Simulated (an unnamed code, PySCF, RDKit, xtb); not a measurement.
# VNHF3: which of the isomers drawn lies lowest?

Which of a sample of isomers of VNHF3 is the most stable in the gas at 298.15 K, and what are its properties? The sample is small against all isomers, and the most stable one of this formula need not be in it. One structure proposed beforehand is put among the starts (marked given), to see whether the search confirms or beats it.

The funnel: GFN2-xTB relaxations, single points with a density functional, relaxations at PBE0-D4/def2-SVP, harmonic vibrations, and a last energy at a higher level. All values are calculated.

1 further run of the same task is left out (set aside as unsound or not needed).

## 1. Drawing up candidates

Isomers were drawn by moving bonds and hydrogen atoms under normal valences; this is a sample, not all of them. O–O, O–halogen and N–halogen bonds and N–N–N chains are not drawn. That gives 1 candidate.

```
label                 SMILES     spin
 c518  [NH]=[V]([F])([F])[F]  singlet
```

Candidates are built by distance geometry, with a force field where one applies, in up to four conformers (letters a to d). 5 more come from a given structure, shaken or with two atoms exchanged.

## 2. First filter: tight binding

All 7 starts are relaxed the same way. One of them, c518a (given structure), in full:

File start.xyz:

```xyz
6
c518a
F      1.090400    -1.818100     0.556800
F     -0.992300    -0.877500    -1.486200
F      1.507300     0.852500    -1.044800
N     -0.596900     0.583700     1.173200
V      0.216200    -0.298000    -0.180800
H     -1.182800     1.493400     0.935700
```

The run is started by

```console
$ xtb start.xyz --gfn 2 --opt
```

What it wrote, cut to the lines that bear on the results:

```text
* xtb version 6.7.1
[...]
          :  # basis functions                  27          :
[...]
          :  # electrons                        32          :
[...]
          :  Hamiltonian                  GFN2-xTB          :
[...]
          :  net charge                          0          :
          :  unpaired electrons                  0          :
[...]
   *** convergence criteria satisfied after 47 iterations ***
[...]
   *** GEOMETRY OPTIMIZATION CONVERGED AFTER 15 ITERATIONS ***
[...]
   *** convergence criteria satisfied after 3 iterations ***
[...]
         ::                     SUMMARY                     ::
         :::::::::::::::::::::::::::::::::::::::::::::::::::::
         :: total energy             -19.718111722351 Eh    ::
         :: gradient norm              0.000094212336 Eh/a0 ::
         :: HOMO-LUMO gap              3.509169397352 eV    ::
         ::.................................................::
         :: SCC energy               -19.804866181518 Eh    ::
         :: -> isotropic ES            0.054481055896 Eh    ::
         :: -> anisotropic ES         -0.003258820144 Eh    ::
         :: -> anisotropic XC         -0.002635336934 Eh    ::
         :: -> dispersion             -0.002624065279 Eh    ::
         :: repulsion energy           0.086754459167 Eh    ::
         :: add. restraining           0.000000000000 Eh    ::
         :: total charge              -0.000000000000 e     ::
         :::::::::::::::::::::::::::::::::::::::::::::::::::::
[...]
        16        2.0000           -0.4798580             -13.0576 (HOMO)
        17                         -0.3508984              -9.5484 (LUMO)
[...]
     #   Z          covCN         q      C6AA      α(0)
     1   9 F        0.675    -0.218    11.437     3.992
     2   9 F        0.675    -0.218    11.437     3.992
     3   9 F        0.675    -0.218    11.437     3.992
     4   7 N        1.647    -0.217    26.323     7.568
     5  23 V        2.813     0.595   178.878    29.519
     6   1 H        0.861     0.275     0.791     1.394
[...]
     #   Z sym  total        # sym  WBO       # sym  WBO       # sym  WBO
 ---------------------------------------------------------------------------
     1   9 F    1.379 --     5 V    1.212
     2   9 F    1.379 --     5 V    1.212
     3   9 F    1.379 --     5 V    1.212
     4   7 N    3.595 --     5 V    2.510     6 H    0.842
     5  23 V    6.224 --     4 N    2.510     1 F    1.212     3 F    1.212
                             2 F    1.212
     6   1 H    0.924 --     4 N    0.842
 ---------------------------------------------------------------------------
[...]
molecular dipole:
                 x           y           z       tot (Debye)
 q only:       -0.634       0.729       0.770
   full:       -0.067       0.078       0.082       0.333
molecular quadrupole (traceless):
[...]
          | TOTAL ENERGY              -19.718111722351 Eh   |
          | GRADIENT NORM               0.000094212336 Eh/α |
          | HOMO-LUMO GAP               3.509169397352 eV   |
           -------------------------------------------------
[...]
```

## 3. Distinct minima at GFN2-xTB

7 of the 7 relaxations converged; 4 ended on a minimum already found. 3 distinct structures remain:

```
label    start           SMILES after     spin  energy (kcal/mol)        note
c518a    given  [NH]=[V]([F])([F])[F]  singlet                0.0            
 c366  altered  [FH].[N][V]([F])[F] ‡  triplet              108.1  fell apart
 c844  altered  [FH].[N][V]([F])[F] ‡  triplet              108.1  fell apart
```

‡ marks the bonded skeleton alone, with all bonds drawn single: no Lewis structure was assigned that passes a check against the bond lengths.

GFN2-xTB has no spin polarisation, so it can't rank spin states and is rough for open shells.

## 4. Second filter: single points

A choice of the minima (the low ones first, few conformers of a pattern, up to a cap) and the lowest that fell apart get a single point at r2SCAN-D4/def2-SVP on the tight-binding geometry, and one at HF/STO-3G for comparison. The lowest singlets are also tried as triplets at the same geometry (label ending in t). The first, c518a:

File input.yaml:

```yaml
basis:
  gaussian: {orbitals: def2-SVP}
crystal:
  periodic: [false, false, false]
  atoms:
    - {symbol: F, position_ang: [0.879622, -1.482286, 0.634624]}
    - {symbol: F, position_ang: [-0.846046, -0.842898, -1.393380]}
    - {symbol: F, position_ang: [1.398582, 0.670156, -0.977040]}
    - {symbol: "N", position_ang: [-0.562104, 0.643582, 0.682802]}
    - {symbol: V, position_ang: [0.256812, -0.298035, -0.311032]}
    - {symbol: H, position_ang: [-1.084966, 1.245482, 1.317926]}
hamiltonian: {xc: {name: r2SCAN}, dispersion: d4}
scf: {lower_state_search: "off"}
output: {orbitals: {seedname: orbitals}}
```

The run is started by

```console
$ dft run input.yaml --threads 2 --pin off --max-ram 5220MiB --events-out events.jsonl --progress --plain --runs-dir runs
```

What it wrote, cut to the lines that bear on the results:

```text
Warning: RAYON_NUM_THREADS=2 ignored (pool sized by the plan → 2); use --threads N
Functional definition: r2SCAN
  name "r2SCAN"
[...]
1056 factors; their error is unknown
[...]
mean field -35333.51185999 eV, -1298.4826109400 hartree, gradient 2.5e-6 eV, S^2 0.000000; 0 other end points of the search recorded, 0 dependent functions left out
reference -35333.51190367 eV, -1298.4826125454 hartree; 29, 29 occupied and 63, 63 virtual orbitals, 1056 factors
Total energy: -35333.53783422 eV, -1298.4835654756 hartree
Checks for a lower state left out: stability, starts, cluster_reference, orbital_swaps, neighbouring_geometries, increment
```

Run time: 0.93 s. Hardware: 2 threads of Intel Xeon 6975P-C (Granite Rapids), shared host.

Relative energies in kcal/mol, each column from its lowest structure that stays in one piece:

```
 label                 SMILES     spin  GFN2-xTB  HF/STO-3G  r2SCAN-D4/def2-SVP
 c518a  [NH]=[V]([F])([F])[F]  singlet       0.0        0.0                 0.0
c518at  [NH]=[V]([F])([F])[F]  triplet         –          –                77.1
  c366  [FH].[N][V]([F])[F] ‡  triplet     108.1      125.5               107.9
```

‡ marks the bonded skeleton alone, with all bonds drawn single: no Lewis structure was assigned that passes a check against the bond lengths.

## 5. Refinement at PBE0-D4/def2-SVP

2 candidates are relaxed at PBE0-D4/def2-SVP (chosen among the lowest in one piece, with other spins of them). The first, c518a:

Changes to input.yaml since step 4:

```diff
@@ -1,3 +1 @@
-basis:
-  gaussian: {orbitals: def2-SVP}
 crystal:
@@ -11,4 +9,11 @@
     - {symbol: H, position_ang: [-1.084966, 1.245482, 1.317926]}
-hamiltonian: {xc: {name: r2SCAN}, dispersion: d4}
-scf: {lower_state_search: "off"}
-output: {orbitals: {seedname: orbitals}}
+basis:
+  gaussian:
+    orbitals: def2-SVP
+scf:
+  lower_state_search: off
+relax:
+  f_tol: 0.003
+hamiltonian:
+  xc: {name: PBE0}
+  dispersion: d4
```

The run is started by

```console
$ dft run input.yaml --threads 2 --pin off --max-ram 5220MiB --events-out events.jsonl --progress --plain --runs-dir runs
```

What it wrote, cut to the lines that bear on the results:

```text
Warning: RAYON_NUM_THREADS=2 ignored (pool sized by the plan → 2); use --threads N
[...]
Functional definition: PBE0
  name "PBE0"
[...]
1018 factors; integrals over basis functions are off by at most 1.8e-4 eV
[...]
mean field -35322.09457683 eV, -1298.0630335229 hartree, gradient 4.4e-6 eV, S^2 0.000000; 0 other end points of the search recorded, 0 dependent functions left out
[...]
reference -35322.09465252 eV, -1298.0630363043 hartree; 29, 29 occupied and 63, 63 virtual orbitals, 1018 factors
relax step   1: F+E_penalty+E_count = -35322.18947728 eV  Δ(F+E_penalty+E_count) = +0.000e0 eV  max|allowed force component| = 2.508e0 eV/Å  Δτ_max = 0.0000 Å  (17 SCF iters, accepted)
[...]
relax step   5: F+E_penalty+E_count = -35322.56133896 eV  Δ(F+E_penalty+E_count) = -2.928e-5 eV  max|allowed force component| = 5.306e-3 eV/Å  Δτ_max = 0.0015 Å  (16 SCF iters, accepted)
[...]
relax step   6: F+E_penalty+E_count = -35322.56133962 eV  Δ(F+E_penalty+E_count) = -6.586e-7 eV  max|allowed force component| = 8.386e-4 eV/Å  Δτ_max = 0.0002 Å  (11 SCF iters, accepted)
Total energy: -35322.56141566 eV, -1298.0801895334 hartree
Atom 0 at     0.915113    -1.536253     0.639627 Å, force     0.000021    -0.000067     0.000069 eV/Å
Atom 1 at    -0.859263    -0.878601    -1.445534 Å, force    -0.000069     0.000000    -0.000041 eV/Å
Atom 2 at     1.448649     0.676758    -1.017687 Å, force     0.000021     0.000055    -0.000029 eV/Å
Atom 3 at    -0.583809     0.668736     0.709339 Å, force    -0.000611     0.000714     0.000734 eV/Å
Atom 4 at     0.228627    -0.265570    -0.276681 Å, force    -0.000039     0.000094     0.000106 eV/Å
Atom 5 at    -1.107417     1.270930     1.344836 Å, force     0.000677    -0.000798    -0.000839 eV/Å
Dipole moment:    -0.260832     0.299965     0.316578 e Å
Checks for a lower state left out: stability, starts, cluster_reference, orbital_swaps, neighbouring_geometries, increment
```

Wall time 6.9 s (2 threads of Intel Xeon 6975P-C (Granite Rapids), shared host).

Energy change by step (eV): 0.0000, -0.3098, -0.3716, -0.3718, -0.3719, -0.3719.

After the run. Bond lengths: F1–V5 1.710 Å, F2–V5 1.710 Å, F3–V5 1.710 Å, N4–V5 1.583 Å, N4–H6 1.020 Å. Angles: F1–V5–F2 110.8°, F1–V5–F3 110.8°, F1–V5–N4 108.1°, F2–V5–F3 110.8°, F2–V5–N4 108.1°, F3–V5–N4 108.1°, V5–N4–H6 180.0°.

## 6. Ranking at PBE0-D4/def2-SVP

```
 label     spin  r2SCAN-D4/def2-SVP (kcal/mol)  PBE0-D4/def2-SVP, relaxed (kcal/mol)     time
 c518a  singlet                            0.0                                   0.0    6.9 s
c518at  triplet                           77.1                                  41.0  3.5 min
```

c518a: Bond lengths: F1–V5 1.710 Å, F2–V5 1.710 Å, F3–V5 1.710 Å, N4–V5 1.583 Å, N4–H6 1.020 Å. Angles: F1–V5–F2 110.8°, F1–V5–F3 110.8°, F1–V5–N4 108.1°, F2–V5–F3 110.8°, F2–V5–N4 108.1°, F3–V5–N4 108.1°, V5–N4–H6 180.0°.

c518at: Bond lengths: F1–V5 1.705 Å, F2–V5 1.705 Å, F3–V5 1.720 Å, N4–V5 1.856 Å, N4–H6 1.034 Å. Angles: F1–V5–F2 126.6°, F1–V5–F3 106.4°, F1–V5–N4 103.0°, F2–V5–F3 106.3°, F2–V5–N4 103.1°, F3–V5–N4 110.9°, V5–N4–H6 116.5°.

## 7. Vibrations and thermal terms

The lowest few in one piece go on as finalists. Harmonic vibrations at PBE0-D4/def2-SVP test each finalist and give the zero-point energy and the thermal terms. The first, c518a:

File input.yaml:

```yaml
crystal:
  periodic: [false, false, false]
  atoms:
    - {symbol: F, position_ang: [0.915113, -1.536253, 0.639627]}
    - {symbol: F, position_ang: [-0.859263, -0.878601, -1.445534]}
    - {symbol: F, position_ang: [1.448649, 0.676758, -1.017687]}
    - {symbol: "N", position_ang: [-0.583809, 0.668736, 0.709339]}
    - {symbol: V, position_ang: [0.228627, -0.265570, -0.276681]}
    - {symbol: H, position_ang: [-1.107417, 1.270930, 1.344836]}
basis:
  gaussian:
    orbitals: def2-SVP
hamiltonian:
  xc: {name: PBE0}
  dispersion: d4
scf:
  lower_state_search: "off"
phonons: {}
```

The run is started by

```console
$ dft run input.yaml --threads 2 --pin off --max-ram 5220MiB --events-out events.jsonl --progress --plain --runs-dir runs
```

What it wrote, cut to the lines that bear on the results:

```text
Warning: RAYON_NUM_THREADS=2 ignored (pool sized by the plan → 2); use --threads N
Functional definition: PBE0
  name "PBE0"
[...]
1021 factors; integrals over basis functions are off by at most 1.8e-4 eV
[...]
mean field -35322.46794675 eV, -1298.0767546144 hartree, gradient 6.4e-6 eV, S^2 0.000000; 0 other end points of the search recorded, 0 dependent functions left out
[...]
reference -35322.46802279 eV, -1298.0767574090 hartree; 29, 29 occupied and 63, 63 virtual orbitals, 1021 factors
[...]
1021 factors; integrals over basis functions are off by at most 1.8e-4 eV
mean field -35322.46793417 eV, -1298.0767541521 hartree, gradient 2.4e-6 eV, S^2 0.000000; 0 other end points of the search recorded, 0 dependent functions left out
[...]
reference -35322.46801022 eV, -1298.0767569467 hartree; 29, 29 occupied and 63, 63 virtual orbitals, 1021 factors
[...]
reference -35322.46795494 eV, -1298.0767549153 hartree; 29, 29 occupied and 63, 63 virtual orbitals, 1021 factors
Total energy: -35322.56141767 eV, -1298.0801896075 hartree
Atom 0 at     0.915113    -1.536253     0.639627 Å, force     0.000026    -0.000076     0.000078 eV/Å
Atom 1 at    -0.859263    -0.878601    -1.445534 Å, force    -0.000055     0.000008    -0.000025 eV/Å
Atom 2 at     1.448649     0.676758    -1.017687 Å, force     0.000030     0.000058    -0.000033 eV/Å
Atom 3 at    -0.583809     0.668736     0.709339 Å, force    -0.000610     0.000710     0.000737 eV/Å
Atom 4 at     0.228627    -0.265570    -0.276681 Å, force    -0.000073     0.000102     0.000087 eV/Å
Atom 5 at    -1.107417     1.270930     1.344836 Å, force     0.000682    -0.000802    -0.000844 eV/Å
Dipole moment:    -0.260831     0.299965     0.316579 e Å
Vibrations: 206.12 206.19 274.18 284.99 285.00 467.66 467.68 744.01 828.71 828.73 1153.44 3634.59 cm⁻¹, zero-point energy 0.581566 eV
Checks for a lower state left out: stability, starts, cluster_reference, orbital_swaps, neighbouring_geometries, increment
```

Run time: 39 s. Hardware: 2 threads of Intel Xeon 6975P-C (Granite Rapids), shared host.

## 8. Thermal terms of the finalists

At 298.15 K and 1 atm, ideal gas, rigid rotor and harmonic oscillator:

```
 label                 SMILES     spin  point group  lowest mode (cm⁻¹)  zero-point (kcal/mol)  G − E (kcal/mol)
 c518a  [NH]=[V]([F])([F])[F]  singlet          C3v                 206                   13.4              -4.7
c518at  [NH]=[V]([F])([F])[F]  triplet           Cs                  47                   11.9              -8.8
```

## 9. The final energy

Each finalist gets a single point at CCSD(T)/def2-SVP.

c518a, CCSD(T)/def2-SVP:

File input.yaml:

```yaml
basis:
  gaussian:
    orbitals: def2-SVP
crystal:
  periodic: [false, false, false]
  atoms:
    - symbol: F
      position_ang: [0.915113, -1.536253, 0.639627]
    - symbol: F
      position_ang: [-0.859263, -0.878601, -1.445534]
    - symbol: F
      position_ang: [1.448649, 0.676758, -1.017687]
    - symbol: N
      position_ang: [-0.583809, 0.668736, 0.709339]
    - symbol: V
      position_ang: [0.228627, -0.265570, -0.276681]
    - symbol: H
      position_ang: [-1.107417, 1.270930, 1.344836]
correlation:
  method: ccsd_t
  frozen_orbitals: {H: 0, V: 5, F: 1, "N": 1}
```

The run is started by

```console
$ dft run input.yaml --threads 2 --pin off --max-ram 5220MiB --events-out events.jsonl --progress --plain --runs-dir runs
```

What it wrote, cut to the lines that bear on the results:

```text
Warning: RAYON_NUM_THREADS=2 ignored (pool sized by the plan → 2); use --threads N
Functional definition: HF
  name "HF"
[...]
925 factors; integrals over basis functions are off by at most 7.1e-4 eV
[...]
mean field -35260.81761142 eV, -1295.8111465791 hartree, gradient 2.4e-6 eV, S^2 0.000000; 0 other end points of the search recorded, 0 dependent functions left out; unrestricted orbitals would lower it
[...]
unrestricted determinant -35262.17490731 eV, -1295.8610262830 hartree, S^2 1.2844
9 core orbitals not correlated: weight in the atoms' cores, before any rotation towards them, 1.000 or more for the frozen orbitals, at most 0.000 for the correlated occupied ones
reference -35260.81761142 eV, -1295.8111465791 hartree; 20, 20 occupied and 63, 63 virtual orbitals, 925 factors
second order -33.72389506 eV of doubles, -0.00000000 eV of singles
cycle   1  -27.98788611 eV  change     5.7e0 eV  update   4.3e-1
[...]
cycle  14  -31.33469955 eV  change    1.7e-6 eV  update   1.5e-5
perturbative correction -1.83429690 eV, -0.0674091678 hartree
Total energy: -35293.98660788 eV, -1297.0300847161 hartree
```

It took 18 s on 2 threads of Intel Xeon 6975P-C (Granite Rapids), shared host.

## 10. c518a at MP2/def2-TZVPP

Changes to input.yaml since step 9:

```diff
@@ -1,4 +1 @@
-basis:
-  gaussian:
-    orbitals: def2-SVP
 crystal:
@@ -18,4 +15,7 @@
       position_ang: [-1.107417, 1.270930, 1.344836]
+basis:
+  gaussian:
+    orbitals: def2-TZVPP
 correlation:
-  method: ccsd_t
+  method: mp2
   frozen_orbitals: {H: 0, V: 5, F: 1, "N": 1}
```

The run is started by

```console
$ dft run input.yaml --threads 2 --pin off --max-ram 5220MiB --events-out events.jsonl --progress --plain --runs-dir runs
```

What it wrote, cut to the lines that bear on the results:

```text
Warning: RAYON_NUM_THREADS=2 ignored (pool sized by the plan → 2); use --threads N
Functional definition: HF
  name "HF"
[...]
1364 factors; integrals over basis functions are off by at most 5.6e-4 eV
[...]
mean field -35277.18669247 eV, -1296.4126992123 hartree, gradient 9.6e-6 eV, S^2 0.000000; 0 other end points of the search recorded, 0 dependent functions left out; unrestricted orbitals would lower it
[...]
unrestricted determinant -35278.29884560 eV, -1296.4535700860 hartree, S^2 0.8514
9 core orbitals not correlated: weight in the atoms' cores, before any rotation towards them, 1.000 or more for the frozen orbitals, at most 0.000 for the correlated occupied ones
reference -35277.18669247 eV, -1296.4126992123 hartree; 20, 20 occupied and 173, 173 virtual orbitals, 1364 factors
second order -44.01386472 eV of doubles, -0.00000000 eV of singles
Total energy: -35321.20055719 eV, -1298.0301789070 hartree
```

Wall time 23 s (2 threads of Intel Xeon 6975P-C (Granite Rapids), shared host); peak memory 0.72 GiB.

## 11. c518at at CCSD(T)/def2-SVP

File input.yaml:

```yaml
crystal:
  periodic: [false, false, false]
  atoms:
    - {symbol: F, position_ang: [1.049684, -1.492624, 0.701046]}
    - {symbol: F, position_ang: [-0.834454, -0.781419, -1.585294]}
    - {symbol: F, position_ang: [1.356491, 0.714978, -0.896362]}
    - {symbol: N, position_ang: [-0.947454, 0.441932, 0.920028]}
    - {symbol: V, position_ang: [0.193672, -0.393403, -0.281710]}
    - {symbol: H, position_ang: [-0.776038, 1.446536, 1.096191]}
basis:
  gaussian: {orbitals: def2-SVP}
magnetization: {spin_polarized: true, initial_magnetization: 2}
scf: {omitted_lower_state_checks: [cluster_reference]}
correlation: {method: ccsd_t, frozen_orbitals: {H: 0, V: 5, F: 1, "N": 1}}
```

The run is started by

```console
$ dft run input.yaml --threads 2 --pin off --max-ram 5220MiB --events-out events.jsonl --progress --plain --runs-dir runs
```

What it wrote, cut to the lines that bear on the results:

```text
Warning: RAYON_NUM_THREADS=2 ignored (pool sized by the plan → 2); use --threads N
Functional definition: HF
  name "HF"
[...]
927 factors; integrals over basis functions are off by at most 7.7e-4 eV
[...]
mean field -35262.25688723 eV, -1295.8640389897 hartree, gradient 7.0e-8 eV, S^2 2.874807; 23 other end points of the search recorded, 0 dependent functions left out
9 core orbitals not correlated: weight in the atoms' cores, before any rotation towards them, 1.000 or more for the frozen orbitals, at most 0.000 for the correlated occupied ones
reference -35262.25688723 eV, -1295.8640389897 hartree; 21, 19 occupied and 62, 64 virtual orbitals, 927 factors
second order -25.56863044 eV of doubles, -0.00000000 eV of singles
cycle   1  -25.51723511 eV  change    5.1e-2 eV  update   2.0e-1
[...]
cycle  34  -27.57563297 eV  change   -1.4e-5 eV  update   4.1e-5
perturbative correction -1.37783801 eV, -0.0506346128 hartree
WARN: the results are in doubt because among natural orbitals the method converges to other amplitudes
Total energy: -35291.21035821 eV, -1296.9280594226 hartree
In doubt: among natural orbitals the method converges to other amplitudes
Checks for a lower state left out: cluster_reference
```

It took 61 s on 2 threads of Intel Xeon 6975P-C (Granite Rapids), shared host; peak memory 0.88 GiB.

The reference is strongly spin-contaminated for c518at (⟨S²⟩ 2.87), so the correlated energies there are unreliable.

For c518a the log finds that unrestricted Hartree-Fock orbitals lie lower, a sign to watch the closed-shell reference there.

[end of part 1 of 2]
